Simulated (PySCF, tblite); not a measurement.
**C₃H₁₃NSeSi₂: geometry, infrared bands and NMR shifts**

Aim: predict the infrared bands and NMR shifts of C₃H₁₃NSeSi₂ (`CCCN[SiH2][Se][SiH3]`).

Programs: tblite 0.8.0 and PySCF 2.14.0, with density-fitted response routines of our own. Each step states its level of theory. These are calculated values for one molecule in the gas phase, unless marked as measured. Atoms count from 0, in the outputs and in this text.

**1. The starting structure**

20 atoms, charge 0, multiplicity 1; geometry from: force field or distance geometry start.

Bonds of the start (Å): C0–C1 1.51, C1–C2 1.53, C2–N3 1.45, N3–Si4 1.79, Si4–Se5 2.29, Se5–Si6 2.29, C0–H7 1.08, C0–H8 1.12, C0–H9 1.13, C1–H10 1.11, C1–H11 1.12, C2–H12 1.12, C2–H13 1.10, N3–H14 1.04, Si4–H15 1.47, Si4–H16 1.48, Si6–H17 1.47, Si6–H18 1.48, Si6–H19 1.45.

**2. Relaxing the molecule with GFN2-xTB**

Job settings and geometry (Å):

```
{"job": {"kind": "relax", "xc": "GFN2-xTB", "basis": "xTB"}, "charge": 0, "multiplicity": 1}
C     -2.787900    -0.094000    -0.946100
C     -2.147000    -0.705700     0.281900
C     -1.273300     0.372600     0.929000
N     -0.306600     0.775900    -0.071300
Si     0.737400    -0.594200    -0.562400
Se     2.445700     0.329700    -1.768600
Si     4.216600     0.584300    -0.338700
H     -2.777300    -0.763000    -1.798500
H     -2.275700     0.871800    -1.186400
H     -3.848400     0.179200    -0.681100
H     -2.897900    -0.985800     1.045100
H     -1.526200    -1.592900     0.011700
H     -1.938400     1.255200     1.119900
H     -0.806800     0.030500     1.862700
H      0.316200     1.463900     0.400100
H     -0.007800    -1.588500    -1.342800
H      1.254200    -1.317000     0.622300
H      3.790300     1.560000     0.671700
H      4.378400    -0.715200     0.358400
H      5.449200     0.943800    -1.019500
```

Started as:

```
$ OMP_NUM_THREADS=1 python probes_run.py task.json out
```

This one command runs all jobs of the session in turn.

The log of the run:

```text
step      E/eV     max force
  0    -616.80315    2.423
  1    -616.97895    1.301
  2    -617.05943    0.626
  3    -617.10943    0.735
  4    -617.16046    0.514
  5    -617.19904    0.624
  6    -617.24995    0.511
  7    -617.28269    0.449
  8    -617.30494    0.347
  9    -617.32155    0.349
 10    -617.33697    0.291
 11    -617.34935    0.291
 12    -617.35738    0.218
 13    -617.36295    0.167
 14    -617.36800    0.176
 15    -617.37208    0.142
 16    -617.37527    0.171
 17    -617.37846    0.165
 18    -617.38213    0.168
 19    -617.38567    0.172
 20    -617.38888    0.129
 21    -617.39167    0.117
 22    -617.39491    0.137
 23    -617.39901    0.163
 24    -617.40306    0.154
 25    -617.40591    0.147
 26    -617.40828    0.132
 27    -617.41111    0.127
 28    -617.41435    0.152
 29    -617.41764    0.124
 30    -617.42075    0.136
 31    -617.42390    0.126
 32    -617.42703    0.141
 33    -617.42992    0.138
 34    -617.43202    0.189
 35    -617.43530    0.147
 36    -617.43922    0.161
 37    -617.44688    0.201
 38    -617.45002    0.167
 39    -617.45313    0.166
 40    -617.45569    0.158
 41    -617.45831    0.144
 42    -617.46477    0.164
 43    -617.46750    0.131
 44    -617.47189    0.122
 45    -617.47482    0.107
 46    -617.47820    0.149
 47    -617.48250    0.173
 48    -617.48657    0.126
 49    -617.48983    0.125
 50    -617.49207    0.147
 51    -617.49603    0.150
 52    -617.50038    0.127
 53    -617.50291    0.118
 54    -617.50519    0.121
 55    -617.50689    0.114
 56    -617.50830    0.108
 57    -617.50951    0.103
 58    -617.51082    0.072
 59    -617.51191    0.103
 60    -617.51325    0.086
 61    -617.51419    0.061
 62    -617.51475    0.056
 63    -617.51543    0.060
 64    -617.51648    0.070
 65    -617.51763    0.070
 66    -617.51851    0.069
 67    -617.51913    0.069
 68    -617.51974    0.079
 69    -617.52048    0.084
 70    -617.52136    0.076
 71    -617.52236    0.086
 72    -617.52359    0.097
 73    -617.52525    0.088
 74    -617.52696    0.141
 75    -617.52903    0.111
 76    -617.53075    0.096
 77    -617.53314    0.088
 78    -617.53451    0.102
 79    -617.53685    0.102
 80    -617.53859    0.104
 81    -617.54041    0.091
 82    -617.54134    0.111
 83    -617.54216    0.097
 84    -617.54258    0.063
 85    -617.54308    0.037
 86    -617.54337    0.044
 87    -617.54375    0.040
 88    -617.54401    0.031
 89    -617.54430    0.037
 90    -617.54458    0.042
 91    -617.54488    0.043
 92    -617.54516    0.037
 93    -617.54544    0.033
 94    -617.54572    0.033
 95    -617.54606    0.049
 96    -617.54650    0.055
 97    -617.54704    0.051
 98    -617.54757    0.048
 99    -617.54802    0.047
100    -617.54844    0.048
101    -617.54894    0.058
102    -617.54957    0.059
103    -617.55026    0.059
104    -617.55081    0.050
105    -617.55129    0.071
106    -617.55184    0.078
107    -617.55271    0.067
108    -617.55365    0.056
109    -617.55445    0.064
110    -617.55503    0.069
111    -617.55557    0.074
112    -617.55611    0.060
113    -617.55670    0.044
114    -617.55713    0.039
115    -617.55743    0.042
116    -617.55770    0.054
117    -617.55799    0.045
118    -617.55836    0.036
119    -617.55870    0.042
120    -617.55895    0.033
121    -617.55909    0.028
122    -617.55920    0.034
123    -617.55932    0.025
124    -617.55952    0.030
125    -617.55976    0.030
126    -617.56002    0.031
127    -617.56028    0.028
128    -617.56053    0.029
129    -617.56077    0.031
130    -617.56100    0.037
131    -617.56120    0.031
132    -617.56136    0.030
133    -617.56152    0.026
134    -617.56168    0.023
135    -617.56184    0.026
136    -617.56200    0.022
137    -617.56213    0.020
138    -617.56223    0.023
139    -617.56237    0.027
140    -617.56253    0.032
141    -617.56270    0.037
142    -617.56284    0.027
143    -617.56294    0.021
144    -617.56303    0.019
145    -617.56311    0.022
146    -617.56322    0.020
147    -617.56330    0.018
148    -617.56338    0.020
149    -617.56346    0.019
150    -617.56355    0.018
151    -617.56364    0.019
152    -617.56373    0.025
153    -617.56382    0.027
154    -617.56393    0.023
155    -617.56405    0.019
156    -617.56418    0.026
157    -617.56435    0.034
158    -617.56460    0.045
159    -617.56499    0.050
160    -617.56556    0.054
161    -617.56626    0.060
162    -617.56697    0.067
163    -617.56756    0.059
164    -617.56781    0.051
165    -617.56809    0.042
166    -617.56826    0.032
167    -617.56850    0.024
168    -617.56859    0.020
169    -617.56870    0.019
170    -617.56876    0.022
171    -617.56882    0.021
172    -617.56887    0.018
173    -617.56891    0.014
174    -617.56896    0.015
175    -617.56901    0.014
176    -617.56907    0.019
177    -617.56913    0.019
178    -617.56918    0.016
179    -617.56922    0.016
180    -617.56927    0.014
181    -617.56933    0.016
182    -617.56939    0.016
183    -617.56946    0.015
184    -617.56952    0.016
185    -617.56957    0.017
186    -617.56961    0.017
187    -617.56964    0.017
188    -617.56967    0.016
189    -617.56970    0.014
190    -617.56974    0.015
191    -617.56978    0.015
192    -617.56983    0.016
193    -617.56987    0.016
194    -617.56989    0.018
195    -617.56991    0.014
196    -617.56993    0.012
197    -617.56995    0.015
198    -617.56997    0.016
199    -617.56999    0.014
200    -617.57001    0.011
201    -617.57003    0.011
202    -617.57004    0.012
203    -617.57006    0.016
204    -617.57007    0.014
205    -617.57008    0.009
```

Step by step: (not every step is listed)

```
step  energy from step 0 (eV)  largest force (eV/Å)
   0                   0.0000                2.4232
   1                  -0.1758                1.3009
   2                  -0.2563                0.6261
   3                  -0.3063                0.7349
   4                  -0.3573                0.5136
   5                  -0.3959                0.6242
   6                  -0.4468                0.5111
   7                  -0.4795                0.4488
   8                  -0.5018                0.3466
  27                  -0.6080                0.1271
  46                  -0.6751                0.1491
  65                  -0.7145                0.0704
  84                  -0.7394                0.0628
 103                  -0.7471                0.0586
 122                  -0.7561                0.0345
 141                  -0.7595                0.0375
 160                  -0.7624                0.0540
 179                  -0.7661                0.0158
 198                  -0.7668                0.0163
 200                  -0.7669                0.0106
 201                  -0.7669                0.0114
 202                  -0.7669                0.0124
 203                  -0.7669                0.0158
 204                  -0.7669                0.0137
 205                  -0.7669                0.0094
```

Close pairs (by a distance rule), those that changed most:

```
   bond  before (Å)  after (Å)  change (Å)
 N3–Si4       1.791      1.708      -0.083
  C0–H9       1.127      1.088      -0.038
  C0–H8       1.119      1.088      -0.032
 N3–H14       1.041      1.011      -0.030
 C2–H12       1.122      1.095      -0.027
 C1–H11       1.116      1.092      -0.025
Si6–H18       1.484      1.459      -0.024
Se5–Si6       2.290      2.270      -0.020
```

The next job starts from the end point, and lists it.

**3. Vibrational analysis with GFN2-xTB**

Job settings and geometry (Å):

```
{"job": {"kind": "ir", "xc": "GFN2-xTB", "basis": "xTB"}, "charge": 0, "multiplicity": 1}
C     -2.880356     0.263907    -0.913509
C     -2.366912    -0.611286     0.223537
C     -1.201730     0.034263     0.979375
N     -0.048800     0.307896     0.154583
Si     1.038079    -0.909515    -0.348335
Se     2.532469     0.157623    -1.734217
Si     4.143251     0.830829    -0.283054
H     -3.742012    -0.199061    -1.388056
H     -2.112286     0.400063    -1.671616
H     -3.179687     1.240848    -0.538816
H     -3.174312    -0.801172     0.933368
H     -2.034095    -1.571122    -0.175695
H     -1.536989     0.972327     1.433298
H     -0.880218    -0.637576     1.778164
H     -0.209334     1.079962    -0.477878
H      0.542852    -2.020828    -1.165228
H      1.739315    -1.401903     0.835370
H      3.561827     1.763200     0.676707
H      4.660357    -0.352086     0.397341
H      5.143434     1.464311    -1.128071
```

The log of the run:

```text
mode    cm-1     km/mol
  1      -5.2      1.97
  2      30.2      0.73
  3      47.7      0.14
  4      55.4      0.08
  5      95.3      0.87
  6     102.9      2.11
  7     141.5      1.32
  8     212.2      1.35
  9     252.8      0.13
 10     322.2      9.77
 11     370.4     37.95
 12     390.1     43.01
 13     455.2     34.88
 14     501.1     36.18
 15     514.9     26.57
 16     525.0     74.77
 17     536.9     19.23
 18     586.9     15.39
 19     719.5    488.92
 20     750.6    683.95
 21     754.7    113.34
 22     774.4      9.52
 23     777.9    223.38
 24     790.2    237.00
 25     853.9     23.55
 26     911.0     10.61
 27     934.4     12.62
 28    1051.0     29.72
 29    1099.0     13.25
 30    1120.0     11.27
 31    1167.7     69.45
 32    1214.9     40.42
 33    1254.8     13.41
 34    1329.1      9.57
 35    1341.6      2.55
 36    1364.2    108.13
 37    1413.9      5.01
 38    1477.3      2.04
 39    1484.1      1.34
 40    1501.5      2.06
 41    1509.0      2.65
 42    2216.3    248.91
 43    2260.4    112.52
 44    2288.2    330.04
 45    2293.6    209.01
 46    2335.4    219.98
 47    2936.9     33.98
 48    2972.3     29.85
 49    2979.9     61.16
 50    2991.2     34.85
 51    3029.4     45.02
 52    3033.6     48.49
 53    3044.0     26.85
 54    3418.3     14.29
```

The strongest bands and the atoms that carry them (share of the mass-weighted mode):

```
cm⁻¹  km/mol                         atoms
 720   488.9            H15 57 %, H16 31 %
 751   684.0  H19 39 %, H18 30 %, H17 23 %
 778   223.4            H17 39 %, H18 39 %
 790   237.0            H16 40 %, H15 36 %
2216   248.9                      H15 90 %
2288   330.0            H18 75 %, H17 19 %
2294   209.0            H17 78 %, H18 19 %
2335   220.0                      H19 96 %
```

**4. Nuclear shieldings: PBE0/pcSseg-1**

Settings changed since step 3:

```diff
@@ -1,2 +1,2 @@
-{"job": {"kind": "ir", "xc": "GFN2-xTB", "basis": "xTB"}, "charge": 0, "multiplicity": 1}
+{"job": {"kind": "nmr", "xc": "PBE0", "basis": "pcSseg-1"}, "charge": 0, "multiplicity": 1}
 C     -2.880356     0.263907    -0.913509
```

With the program's defaults for keys left out, this is: GIAO PBE0/pcSseg-1 NMR shielding, non-relativistic, gas phase.

The log of the run:

```text
coarse grid: 72952 points
cycle   1  E = -3156.3946500156  dE = -5.760e-01  |g| = 7.710e-01  |ddm| = 4.001e+00
cycle   2  E = -3156.3811461443  dE =  1.350e-02  |g| = 6.141e-01  |ddm| = 1.005e+00
cycle   3  E = -3156.4446271298  dE = -6.348e-02  |g| = 2.023e-01  |ddm| = 7.322e-01
cycle   4  E = -3156.4531873868  dE = -8.560e-03  |g| = 3.925e-02  |ddm| = 2.099e-01
cycle   5  E = -3156.4534613649  dE = -2.740e-04  |g| = 1.288e-02  |ddm| = 4.494e-02
cycle   6  E = -3156.4534991075  dE = -3.774e-05  |g| = 1.440e-03  |ddm| = 1.153e-02
cycle   7  E = -3156.4534993776  dE = -2.701e-07  |g| = 4.540e-04  |ddm| = 1.711e-03
final grid: 151384 points
cycle   8  E = -3156.4534510808  dE = -1.092e-07  |g| = 5.049e-04  |ddm| = 2.482e-03
cycle   9  E = -3156.4534510746  dE =  6.182e-09  |g| = 5.714e-04  |ddm| = 1.044e-03
cycle  10  E = -3156.4534511306  dE = -5.599e-08  |g| = 4.253e-05  |ddm| = 4.958e-04
cycle  11  E = -3156.4534511310  dE = -4.320e-10  |g| = 1.443e-05  |ddm| = 6.314e-05
converged SCF energy = -3156.4534511310

GIAO shielding tensors (ppm)
atom      isotropic    diamagn.    paramagn.     s11        s22        s33       span
  0 C      174.968     247.405     -72.437    160.680    176.304    187.919     27.239
  1 C      157.810     249.503     -91.693    149.299    154.347    169.784     20.485
  2 C      138.987     242.898    -103.912    115.671    145.477    155.811     40.140
  3 N      228.208     326.749     -98.540    185.610    229.698    269.318     83.708
  4 Si     376.218     881.480    -505.262    323.676    372.660    432.317    108.641
  5 Se    2376.181    3005.722    -629.541   2140.317   2358.154   2630.072    489.755
  6 Si     408.038     879.657    -471.619    375.399    393.724    454.992     79.593
  7 H       30.507      27.436       3.071     26.010     27.492     38.018     12.008
  8 H       30.364      31.511      -1.147     24.958     31.203     34.930      9.971
  9 H       31.205      29.452       1.754     27.422     28.308     37.886     10.464
 10 H       30.388      29.781       0.607     25.135     28.691     37.339     12.203
 11 H       30.237      31.903      -1.666     26.239     29.658     34.815      8.576
 12 H       28.921      31.049      -2.128     22.937     28.315     35.512     12.575
 13 H       28.664      31.471      -2.807     23.097     29.191     33.705     10.608
 14 H       30.734      36.648      -5.915     21.440     32.880     37.881     16.440
 15 H       25.977      30.291      -4.314     20.592     25.821     31.519     10.928
 16 H       26.539      31.496      -4.957     22.541     25.480     31.596      9.055
 17 H       26.841      29.308      -2.466     21.942     25.392     33.190     11.248
 18 H       26.920      28.320      -1.400     22.433     24.725     33.601     11.169
 19 H       27.046      28.191      -1.145     22.666     24.509     33.964     11.298
```

Wall time 57 s (1 thread of Arm Neoverse V2, shared host); peak memory 1.1 GiB.

Shifts follow as δ = σ(reference) − σ, with reference shieldings (ppm) from runs at the same level and on the same kind of geometry: 1H TMS 31.72, 13C TMS 186.9, 29Si TMS 349.2, 15N NH3 267.7, 77Se Me2Se 1758. The references are single molecules in the gas phase, so shifts against H2O, NH3, PH3, H3PO4 or CFCl3 are not on the usual liquid scales and can be off by tens of ppm. Atoms listed in one row are averaged.

```
        atoms                             environment  σ (ppm)  δ (ppm)
           C2                     sp3 CH2 bonded to N    139.0     47.9
           C1                                 sp3 CH2    157.8     29.1
           C0                           methyl carbon    175.0     12.0
     H15, H16   hydrogen on a silicon bonded to N, Se    26.26     5.46
H17, H18, H19      hydrogen on a silicon bonded to Se    26.94     4.78
     H12, H13      hydrogen on an sp3 CH2 bonded to N    28.79     2.92
     H10, H11                  hydrogen on an sp3 CH2    30.31     1.40
   H7, H8, H9             hydrogen on a methyl carbon    30.69     1.03
          H14  hydrogen on a nitrogen bonded to C, Si    30.73     0.98
           N3             nitrogen bonded to C, Si, H    228.2     39.5
          Si4            silicon bonded to N, Se, 2 H    376.2    -27.1
          Si6               silicon bonded to Se, 3 H    408.0    -58.9
          Se5                 selenium bonded to 2 Si     2376     -618
```

Charges from the same density, by scheme (e):

```
atoms  Mulliken    IAO  Hirshfeld  ESP fit
   C0     -0.29  -0.42      -0.12    -0.40
   C1     -0.28  -0.26      -0.07     0.36
   C2     -0.02  -0.14      -0.02    -0.13
   N3     -0.66  -0.68      -0.24    -0.51
  Si4      0.76   0.77       0.33     0.29
  Se5     -0.65  -0.36      -0.15    -0.31
  Si6      0.51   0.50       0.28     0.23
```

Mayer bond orders: C0–C1 1.05, C1–C2 1.03, C2–N3 0.96, N3–Si4 1.02, Si4–Se5 0.92, Se5–Si6 0.94.

Orbitals, density, ELF and potential are computed afterwards from the orbital file.

Frontier orbitals at PBE0/pcSseg-1, with the share of their density that lies nearest to each atom:

```
orbital  energy (eV)                                        lies on
   HOMO        -6.79                                       Se5 80 %
   LUMO        -0.10  Se5 20 %; Si6 14 %; 4 H atoms about 10 % each
```

ELF in a plane through or near 6 of the atoms.

Ten even steps from ' ' (0.00) to '@' (1.00):
```
                                                        
                                                        
                                                        
                                                        
      ==%%##      --==::            ..--                
    ..@@@@@@==  ..--++--  ..--    ..**%%==              
    --@@@@@@**..::--++::  ##@@    --@@@@**              
    --@@@@@@==::----==    @@@@--  ==@@@@**              
    ..%%@@##....==::::  ..%%@@::  ::####--              
      ::++..++::==..    ++##++--..::++::                
        ::==::::--    ..##%%##****##==++::              
        ==%%%%==..    ..++##**..==%%##@@@@::            
        **@@@@++    ........--##**==##@@@@**            
        ++@@%%--    ====    ##@@%%..**@@@@==            
        ..**++..    **##..  @@@@@@  ..%%%%              
                    ++##..  %%@@%%    ..                
                      ..      ==..                      
                                                        
                                                        
                                                        
```
The map spans 15.7 Å across and 8.8 Å up, centred on the molecule. Atoms in the plane (x, y in Å): C2 (1.2, -0.7), N3 (0.0, 0.0), H9 (3.0, 1.4), H10 (3.3, -1.1), H13 (1.0, -1.8), H14 (0.1, 1.0).

On the surface of density 0.002 e/bohr³ the electrostatic potential runs from -0.98 V near N3 to 1.33 V near H14.

**5. What came out**

| quantity | value |
| --- | --- |
| strongest single infrared mode (GFN2-xTB) | 751 cm⁻¹, 684 km/mol |
| zero-point energy (GFN2-xTB) | 95.1 kcal/mol |
| 13C shifts against TMS (PBE0/pcSseg-1) | 47.9, 29.1, 12.0 ppm |
| 1H shifts against TMS (PBE0/pcSseg-1, means over atoms taken as alike) | 5.46, 4.78, 2.92, 1.40, 1.03, 0.98 ppm |
| 15N shifts against NH3 (PBE0/pcSseg-1) | 39.5 ppm |
| 29Si shifts against TMS (PBE0/pcSseg-1) | -27.1, -58.9 ppm |
| 77Se shifts against Me2Se (PBE0/pcSseg-1) | -618 ppm |
| surface potential, least and greatest | -0.98 V and 1.33 V |

**Reading.** The optimisation took 205 steps and gained 0.767 eV; among the close pairs (by a distance rule), N3–Si4 changed most, from 1.791 to 1.708 Å. The lowest mode is slightly imaginary (5i cm⁻¹), a soft motion within the noise of the Hessian, so the minimum is not strictly shown. The strongest single mode, at 751 cm⁻¹, is spread over several atoms, H19, H18, H17 among them. GFN2-xTB is a fitted tight-binding method: band positions and strengths are rough. Its intensities can rank the bands wrongly. C2 (sp3 CH2 bonded to N) lies farthest downfield among carbon, at 47.9 ppm; pulled downfield by the heteroatom. At PBE0/pcSseg-1: The widest tensor belongs to Se5: span 490 ppm, with a paramagnetic part of -630 ppm. Spin-orbit coupling is left out, which matters for shieldings and couplings at and beside the heavy atoms.
